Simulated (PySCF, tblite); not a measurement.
# C4H7FGeO2: geometry, infrared bands and NMR shifts

Aim: predict the infrared bands and NMR shifts of C4H7FGeO2 (`C[CH2][Ge]([F])([CH]=O)[CH]=O`).

The runs use tblite 0.8.0 and PySCF 2.14.0, with density-fitted response routines of our own; the level of theory stands in each step. All values are computed, except where a source is named. Atoms are numbered from 0 throughout.

## 1. The starting structure

15 atoms, charge 0, multiplicity 1; geometry from: force field or distance geometry start.

Bonds of the start (Å): C0–C1 1.52, C1–Ge2 1.96, Ge2–F3 1.76, Ge2–C4 1.92, C4–O5 1.23, Ge2–C6 1.91, C6–O7 1.23, C0–H8 1.11, C0–H9 1.11, C0–H10 1.10, C1–H11 1.10, C1–H12 1.11, C4–H13 1.08, C6–H14 1.08.

## 2. Optimising the geometry with GFN2-xTB

Job settings and geometry (Å):

```
{"job": {"kind": "relax", "xc": "GFN2-xTB", "basis": "xTB"}, "charge": 0, "multiplicity": 1}
C     -1.709500    -0.407800     0.597200
C     -1.022000    -0.513100    -0.758000
Ge     0.832600     0.113600    -0.622700
F      1.570300     0.039300    -2.220900
C      0.841200     1.935400    -0.006300
O      0.268600     2.802000    -0.659900
C      1.812900    -0.979100     0.595500
O      2.993300    -0.738100     0.825300
H     -2.757200    -0.774100     0.506000
H     -1.744700     0.652700     0.936600
H     -1.195100    -1.021400     1.357000
H     -1.562300     0.088700    -1.500300
H     -1.016900    -1.576100    -1.069200
H      1.361100     2.193700     0.902600
H      1.323300    -1.807700     1.095100
```

On the command line:

```sh
> OMP_NUM_THREADS=1 python probes_run.py task.json out
```

One launch serves the whole session: the jobs run in the order shown.

The log of the run:

```text
step      E/eV     max force
  0    -730.76453    3.223
  1    -730.84396    3.907
  2    -730.99213    0.658
  3    -731.03747    0.687
  4    -731.09587    0.750
  5    -731.12633    0.789
  6    -731.16253    0.445
  7    -731.18332    0.301
  8    -731.19143    0.203
  9    -731.19607    0.141
 10    -731.20091    0.201
 11    -731.20456    0.199
 12    -731.20750    0.175
 13    -731.21032    0.169
 14    -731.21396    0.180
 15    -731.21825    0.187
 16    -731.22260    0.159
 17    -731.22669    0.160
 18    -731.23072    0.153
 19    -731.23490    0.156
 20    -731.23908    0.221
 21    -731.24336    0.242
 22    -731.24856    0.210
 23    -731.25522    0.258
 24    -731.26212    0.263
 25    -731.26761    0.174
 26    -731.27185    0.155
 27    -731.27670    0.176
 28    -731.28402    0.281
 29    -731.29317    0.296
 30    -731.30102    0.203
 31    -731.30593    0.157
 32    -731.30948    0.173
 33    -731.31275    0.238
 34    -731.31662    0.208
 35    -731.32012    0.125
 36    -731.32343    0.134
 37    -731.32513    0.163
 38    -731.32801    0.150
 39    -731.32962    0.092
 40    -731.33073    0.074
 41    -731.33165    0.076
 42    -731.33279    0.126
 43    -731.33417    0.132
 44    -731.33584    0.120
 45    -731.33742    0.112
 46    -731.33880    0.113
 47    -731.34039    0.128
 48    -731.34270    0.157
 49    -731.34682    0.229
 50    -731.35055    0.399
 51    -731.35687    0.290
 52    -731.36212    0.226
 53    -731.36775    0.175
 54    -731.36830    0.633
 55    -731.37248    0.212
 56    -731.37582    0.110
 57    -731.37956    0.113
 58    -731.38112    0.346
 59    -731.38423    0.152
 60    -731.38820    0.163
 61    -731.39409    0.250
 62    -731.39971    0.249
 63    -731.40392    0.401
 64    -731.40719    0.457
 65    -731.41026    0.255
 66    -731.41266    0.127
 67    -731.41524    0.145
 68    -731.41875    0.238
 69    -731.42079    0.134
 70    -731.42345    0.202
 71    -731.42635    0.142
 72    -731.42871    0.092
 73    -731.42986    0.107
 74    -731.43052    0.127
 75    -731.43103    0.111
 76    -731.43142    0.087
 77    -731.43192    0.092
 78    -731.43291    0.110
 79    -731.43424    0.125
 80    -731.43566    0.124
 81    -731.43688    0.109
 82    -731.43831    0.107
 83    -731.44018    0.144
 84    -731.43716    0.585
 85    -731.44318    0.121
 86    -731.44444    0.093
 87    -731.44479    0.512
 88    -731.44789    0.082
 89    -731.44914    0.155
 90    -731.43644    1.194
 91    -731.45160    0.092
 92    -731.45300    0.113
 93    -731.44311    1.164
 94    -731.45511    0.070
 95    -731.45631    0.113
 96    -731.44102    1.326
 97    -731.45763    0.096
 98    -731.45850    0.118
 99    -731.45322    0.980
100    -731.46000    0.113
101    -731.46082    0.138
102    -731.46003    0.688
103    -731.46250    0.163
104    -731.46324    0.183
105    -731.46393    0.671
106    -731.46654    0.153
107    -731.46796    0.118
108    -731.46792    0.843
109    -731.47216    0.135
110    -731.47362    0.049
111    -731.46335    1.099
112    -731.47465    0.046
113    -731.47519    0.035
114    -731.47532    0.282
115    -731.47612    0.098
116    -731.47634    0.071
117    -731.47701    0.151
118    -731.47746    0.073
119    -731.47789    0.072
120    -731.47827    0.072
121    -731.47868    0.075
122    -731.47915    0.064
123    -731.47970    0.087
124    -731.48035    0.115
125    -731.48110    0.128
126    -731.48189    0.097
127    -731.48236    0.144
128    -731.48259    0.204
129    -731.48306    0.036
130    -731.48324    0.031
131    -731.48356    0.023
132    -731.48368    0.036
133    -731.48385    0.048
134    -731.48402    0.061
135    -731.48431    0.080
136    -731.48481    0.102
137    -731.48559    0.114
138    -731.48644    0.092
139    -731.48706    0.066
140    -731.48734    0.029
141    -731.48741    0.153
142    -731.48760    0.044
143    -731.48768    0.030
144    -731.48781    0.023
145    -731.48786    0.026
146    -731.48799    0.033
147    -731.48813    0.031
148    -731.48834    0.039
149    -731.48859    0.038
150    -731.48888    0.034
151    -731.48911    0.039
152    -731.48918    0.085
153    -731.48941    0.088
154    -731.48956    0.064
155    -731.48995    0.025
156    -731.49015    0.033
157    -731.49042    0.034
158    -731.49070    0.036
159    -731.49105    0.032
160    -731.49137    0.034
161    -731.49162    0.043
162    -731.49180    0.045
163    -731.49199    0.049
164    -731.49218    0.047
165    -731.49239    0.031
166    -731.49253    0.038
167    -731.49260    0.021
168    -731.49264    0.032
169    -731.49267    0.024
170    -731.49270    0.025
171    -731.49272    0.020
172    -731.49274    0.023
173    -731.49277    0.024
174    -731.49281    0.028
175    -731.49286    0.033
176    -731.49291    0.036
177    -731.49297    0.037
178    -731.49303    0.035
179    -731.49308    0.031
180    -731.49314    0.025
181    -731.49321    0.022
182    -731.49327    0.019
183    -731.49332    0.013
184    -731.49334    0.019
185    -731.49335    0.031
186    -731.49338    0.012
187    -731.49339    0.016
188    -731.49342    0.013
189    -731.49343    0.011
190    -731.49345    0.009
```

Step by step: (not every step is listed)

| step | energy from step 0 (eV) | largest force (eV/Å) |
| --- | --- | --- |
| 0 | 0.0000 | 3.2229 |
| 1 | -0.0794 | 3.9074 |
| 2 | -0.2276 | 0.6576 |
| 3 | -0.2729 | 0.6872 |
| 4 | -0.3313 | 0.7503 |
| 5 | -0.3618 | 0.7888 |
| 6 | -0.3980 | 0.4452 |
| 7 | -0.4188 | 0.3015 |
| 8 | -0.4269 | 0.2033 |
| 25 | -0.5031 | 0.1738 |
| 42 | -0.5683 | 0.1256 |
| 59 | -0.6197 | 0.1522 |
| 76 | -0.6669 | 0.0872 |
| 93 | -0.6786 | 1.1641 |
| 110 | -0.7091 | 0.0490 |
| 127 | -0.7178 | 0.1444 |
| 144 | -0.7233 | 0.0233 |
| 161 | -0.7271 | 0.0434 |
| 178 | -0.7285 | 0.0348 |
| 185 | -0.7288 | 0.0313 |
| 186 | -0.7288 | 0.0123 |
| 187 | -0.7289 | 0.0155 |
| 188 | -0.7289 | 0.0133 |
| 189 | -0.7289 | 0.0108 |
| 190 | -0.7289 | 0.0088 |

Distances of close pairs at the start and the end, largest changes first:

| bond | before (Å) | after (Å) | change (Å) |
| --- | --- | --- | --- |
| Ge2–C6 | 1.908 | 2.060 | +0.153 |
| Ge2–C4 | 1.923 | 2.061 | +0.137 |
| C1–Ge2 | 1.962 | 2.029 | +0.067 |
| Ge2–F3 | 1.762 | 1.805 | +0.043 |
| C4–O5 | 1.227 | 1.190 | -0.037 |
| C6–O7 | 1.226 | 1.190 | -0.036 |
| C4–H13 | 1.078 | 1.106 | +0.027 |
| C0–H9 | 1.114 | 1.088 | -0.026 |

The final coordinates are the input of the step that follows.

## 3. Vibrational analysis with GFN2-xTB

Job settings and geometry (Å):

```
{"job": {"kind": "ir", "xc": "GFN2-xTB", "basis": "xTB"}, "charge": 0, "multiplicity": 1}
C     -1.966644    -0.406969     0.648813
C     -1.116478    -0.535160    -0.606128
Ge     0.777953     0.141029    -0.341374
F      1.599494    -0.175238    -1.917382
C      1.027510     2.186171    -0.381956
O      0.419216     2.961522     0.284582
C      1.984918    -1.097750     0.778160
O      1.737978    -1.477764     1.878561
H     -2.966756    -0.795398     0.463124
H     -2.054621     0.634449     0.951404
H     -1.527864    -0.967472     1.471884
H     -1.549112     0.032503    -1.431056
H     -1.034227    -1.577474    -0.918098
H      1.775871     2.505109    -1.130591
H      2.888349    -1.419569     0.228147
```

The log of the run:

```text
mode    cm-1     km/mol
  1      21.7      0.01
  2      36.6     11.00
  3      48.5      1.73
  4      57.7      0.71
  5      93.6      3.41
  6     106.4      2.10
  7     131.0     23.63
  8     145.4     15.79
  9     232.8      0.32
 10     239.7      1.48
 11     288.5      0.32
 12     306.8      6.75
 13     430.8    130.58
 14     485.7     25.53
 15     510.6     14.77
 16     523.0     12.60
 17     675.6      1.13
 18     736.8    118.75
 19     766.3     97.84
 20     951.1     21.24
 21     996.3      3.72
 22    1065.6      1.49
 23    1208.7     26.73
 24    1209.4      4.38
 25    1256.8    186.51
 26    1272.2     77.17
 27    1408.7      4.92
 28    1433.6      0.05
 29    1490.7      3.52
 30    1492.7      8.20
 31    1760.2    792.84
 32    1791.3    212.00
 33    2732.7    107.09
 34    2732.8     50.48
 35    2960.0     15.55
 36    2964.7     12.62
 37    3019.5     33.53
 38    3027.2     21.66
 39    3031.0     11.86
```

Which atoms move in the most intense modes:

| cm⁻¹ | km/mol | atoms |
| --- | --- | --- |
| 431 | 130.6 | F3 69 %, Ge2 24 % |
| 737 | 118.8 | H11 16 %, H12 15 %, H13 14 %, H14 14 % |
| 766 | 97.8 | H13 29 %, H14 29 %, C6 19 %, C4 19 % |
| 1257 | 186.5 | H13 44 %, H14 40 % |
| 1272 | 77.2 | H14 44 %, H13 40 % |
| 1760 | 792.8 | C6 28 %, C4 26 %, O7 23 %, O5 21 % |
| 1791 | 212.0 | C4 29 %, C6 27 %, O5 23 %, O7 21 % |
| 2733 | 107.1 | H14 59 %, H13 34 % |

## 4. Nuclear shieldings: PBE0/pcSseg-1

The job, as its differences from that of step 3:

```diff
@@ -1,2 +1,2 @@
-{"job": {"kind": "ir", "xc": "GFN2-xTB", "basis": "xTB"}, "charge": 0, "multiplicity": 1}
+{"job": {"kind": "nmr", "xc": "PBE0", "basis": "pcSseg-1"}, "charge": 0, "multiplicity": 1}
 C     -1.966644    -0.406969     0.648813
```

With the program's defaults for keys left out, this is: GIAO PBE0/pcSseg-1 NMR shielding, non-relativistic, gas phase.

The log of the run:

```text
coarse grid: 61104 points
cycle   1  E = -2482.6320912427  dE =  1.799e-01  |g| = 1.475e+00  |ddm| = 3.561e+00
cycle   2  E = -2481.3404421699  dE =  1.292e+00  |g| = 2.988e+00  |ddm| = 2.911e+00
cycle   3  E = -2482.9331054254  dE = -1.593e+00  |g| = 3.694e-01  |ddm| = 2.328e+00
cycle   4  E = -2482.9532310789  dE = -2.013e-02  |g| = 1.746e-01  |ddm| = 2.884e-01
cycle   5  E = -2482.9576623067  dE = -4.431e-03  |g| = 4.408e-02  |ddm| = 1.237e-01
cycle   6  E = -2482.9579573522  dE = -2.950e-04  |g| = 1.372e-02  |ddm| = 3.512e-02
cycle   7  E = -2482.9579926619  dE = -3.531e-05  |g| = 2.796e-03  |ddm| = 1.375e-02
cycle   8  E = -2482.9579943244  dE = -1.662e-06  |g| = 8.911e-04  |ddm| = 3.454e-03
final grid: 129496 points
cycle   9  E = -2482.9580206233  dE =  1.650e-07  |g| = 1.413e-03  |ddm| = 1.851e-03
cycle  10  E = -2482.9580196000  dE =  1.023e-06  |g| = 2.693e-03  |ddm| = 2.397e-03
cycle  11  E = -2482.9580210301  dE = -1.430e-06  |g| = 3.203e-04  |ddm| = 1.574e-03
cycle  12  E = -2482.9580210515  dE = -2.138e-08  |g| = 2.427e-05  |ddm| = 2.524e-04
cycle  13  E = -2482.9580210516  dE = -1.173e-10  |g| = 1.103e-05  |ddm| = 2.752e-05
converged SCF energy = -2482.9580210516

GIAO shielding tensors (ppm)
atom      isotropic    diamagn.    paramagn.     s11        s22        s33       span
  0 C      177.973     248.068     -70.094    172.686    173.069    188.165     15.479
  1 C      162.875     252.682     -89.807    142.157    165.323    181.143     38.986
  2 Ge    1411.824    2756.194   -1344.370   1225.719   1469.618   1540.135    314.416
  3 F      393.507     477.339     -83.833    368.384    384.523    427.613     59.229
  4 C      -46.445     253.184    -299.628   -126.152    -76.012     62.830    188.982
  5 O     -545.603     401.143    -946.746  -1467.991   -509.057    340.238   1808.229
  6 C      -47.506     253.323    -300.830   -128.094    -77.031     62.606    190.699
  7 O     -548.388     401.218    -949.606  -1476.108   -508.964    339.906   1816.014
  8 H       30.310      28.181       2.129     25.350     27.569     38.011     12.662
  9 H       30.423      30.849      -0.426     25.365     29.156     36.747     11.382
 10 H       30.389      30.889      -0.500     25.251     29.243     36.674     11.423
 11 H       29.923      31.521      -1.598     25.127     29.443     35.198     10.071
 12 H       29.940      31.553      -1.613     25.077     29.536     35.207     10.130
 13 H       19.625      26.935      -7.310     13.778     19.621     25.475     11.697
 14 H       19.586      27.081      -7.495     13.662     19.641     25.454     11.792
```

It took 69 s on 1 thread of Arm Neoverse N1, shared host; peak memory 1 GiB.

The references, computed at this level on geometries of the same kind, shield at (ppm): ¹H TMS 31.72, ¹³C TMS 186.9, ¹⁹F CFCl3 170.9, ¹⁷O H2O 336.1, ⁷³Ge GeMe4 1331. Their shielding less the atom's gives the shift. The references are single molecules in the gas phase, so shifts against H2O, NH3, PH3, H3PO4 or CFCl3 are not on the usual liquid scales and can be off by tens of ppm. Atoms listed in one row are averaged.

| atoms | environment | σ (ppm) | δ (ppm) |
| --- | --- | --- | --- |
| C4, C6 | carbonyl carbon | -47.0 | 233.9 |
| C1 | sp3 CH2 bonded to Ge | 162.9 | 24.1 |
| C0 | methyl carbon | 178.0 | 9.0 |
| H13, H14 | hydrogen on a carbonyl carbon | 19.61 | 12.11 |
| H11, H12 | hydrogen on an sp3 CH2 bonded to Ge | 29.93 | 1.79 |
| H8, H9, H10 | hydrogen on a methyl carbon | 30.37 | 1.34 |
| Ge2 | germanium bonded to 3 C, F | 1412 | -81 |
| F3 | fluorine bonded to Ge | 393.5 | -222.6 |
| O5, O7 | carbonyl oxygen | -547.0 | 883.1 |

The run also stored atomic charges by several schemes (e):

| atoms | Mulliken | IAO | Hirshfeld | ESP fit |
| --- | --- | --- | --- | --- |
| C0 | -0.28 | -0.42 | -0.12 | -0.26 |
| C1 | -0.53 | -0.47 | -0.13 | 0.11 |
| Ge2 | 1.03 | 0.97 | 0.46 | 0.42 |
| F3 | -0.52 | -0.56 | -0.29 | -0.42 |
| C4, C6 | -0.02 | 0.06 | 0.07 | 0.29 |
| O5, O7 | -0.30 | -0.33 | -0.20 | -0.38 |

Mayer bond orders: C0–C1 1.02, C1–Ge2 0.94, Ge2–F3 0.74, Ge2–C4 0.78, C4–O5 1.98, Ge2–C6 0.78, C6–O7 1.98.

## 5. Outcome

```
                                                               quantity                  value
                              strongest single infrared mode (GFN2-xTB)  1760 cm⁻¹, 793 km/mol
                                           zero-point energy (GFN2-xTB)          62.4 kcal/mol
¹³C shifts against TMS (PBE0/pcSseg-1, means over atoms taken as alike)   233.9, 24.1, 9.0 ppm
 ¹H shifts against TMS (PBE0/pcSseg-1, means over atoms taken as alike)  12.11, 1.79, 1.34 ppm
                              ⁷³Ge shifts against GeMe4 (PBE0/pcSseg-1)                -81 ppm
                               ¹⁹F shifts against CFCl3 (PBE0/pcSseg-1)             -222.6 ppm
¹⁷O shifts against H2O (PBE0/pcSseg-1, means over atoms taken as alike)              883.1 ppm
```

**Reading.** Over 190 steps the energy fell by 0.729 eV; of the close pairs, Ge2–C6 changed most, 1.908 to 2.060 Å. All 39 modes are real, so the xTB geometry is a minimum. The strongest single mode, at 1760 cm⁻¹, is spread over several atoms, C6, C4, O7, O5 among them. GFN2-xTB is a fitted tight-binding method: band positions and strengths are rough. Its intensities can rank the bands wrongly. At PBE0/pcSseg-1: The largest span, 1812 ppm, is at O5, O7, where the paramagnetic term is -948 ppm. Spin-orbit coupling is left out, which matters for shieldings and couplings at and beside the heavy atoms.
